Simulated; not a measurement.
A first try at vertical energies of changing the electron count of C2H4N2Si, SMILES N=C1N=C[SiH2]1, using the program through its Python package.

The script, `ip_c2h4n2si.py`:
```python
import dft as az

params = {
    'basis_set': 'def2-SVPD',
    'xc': 'r2SCAN',
}


def total_energy(molecule, charge=0, unpaired=0):
    calc = molecule.calculation().basis(gaussian=params['basis_set']).functional(params['xc'])
    if charge:
        calc = calc.charge(charge)
    if unpaired:
        calc = calc.spin('collinear', total=unpaired)
    report = calc.run(threads=1).report
    if report['published_state_doubts']:
        print('  doubts:', report['published_state_doubts'])
    return report['free_energy_ev']

GEOMETRY = '''
N    -0.13010    1.97110    0.56160
C    -0.00800    0.81170    0.15570
N     0.90650    0.42850   -0.77080
C     0.72670   -0.82830   -0.75790
Si   -0.69430   -0.80310    0.43270
H     0.51690    2.59780    0.04410
H     1.16010   -1.63140   -1.33450
H    -1.99970   -1.11210   -0.12580
H    -0.13010    1.97110    0.56160
'''

system = az.Crystal.molecule()
for line in GEOMETRY.strip().splitlines():
    symbol, *xyz = line.split()
    system = system.atom(symbol, [float(v) for v in xyz])

parent = total_energy(system, 0, 0)
cation = total_energy(system, 1, 1)
print(f'E(N)   = {parent:.5f} eV')
print(f'E(N-1) = {cation:.5f} eV  (1 unpaired)')
print(f'vertical ionisation energy {cation - parent:.3f} eV')
anion = total_energy(system, -1, 1)
print(f'E(N+1) = {anion:.5f} eV  (1 unpaired)')
print(f'vertical electron affinity {parent - anion:.3f} eV' + ('' if anion < parent else ' (unbound in this basis)'))
print(f'fundamental gap IP - EA = {cation + anion - 2 * parent:.3f} eV')
```

```console
$ python ip_c2h4n2si.py
Traceback (most recent call last):
  File "ip_c2h4n2si.py", line 37, in <module>
    parent = total_energy(system, 0, 0)
  File "ip_c2h4n2si.py", line 15, in total_energy
    report = calc.run(threads=1).report
             ~~~~~~~~^^^^^^^^^^^
  ...
dft.GaussianBasisError: two nuclei lie on one point
```
(Library frames cut from the traceback.)

Find the fault and give the corrected script.

Mended:

```diff
--- before
+++ after
@@ -28,3 +28,3 @@
 H    -1.99970   -1.11210   -0.12580
-H    -0.13010    1.97110    0.56160
+H    -0.38970   -1.48060    1.77770
 '''
```

With that change:

```console
$ python ip_c2h4n2si.py
E(N)   = -12984.11183 eV
E(N-1) = -12974.85713 eV  (1 unpaired)
vertical ionisation energy 9.255 eV
E(N+1) = -12984.13630 eV  (1 unpaired)
vertical electron affinity 0.024 eV
fundamental gap IP - EA = 9.230 eV
```

Reading the output:
- Total energies depend on the basis set; only differences at equal settings carry meaning.
- The geometry is a force-field or estimated start, not a minimum of this method, and the basis set is short of its limit. All parts are taken at fixed geometry, without zero-point energy. At an unrelaxed start these energies can be a whole eV from those at the minimum, and a small affinity can change sign.
- Wall time of the script: 60 s on 1 thread of Arm Neoverse V1, with other jobs on the host, peak memory 0.35 GiB.
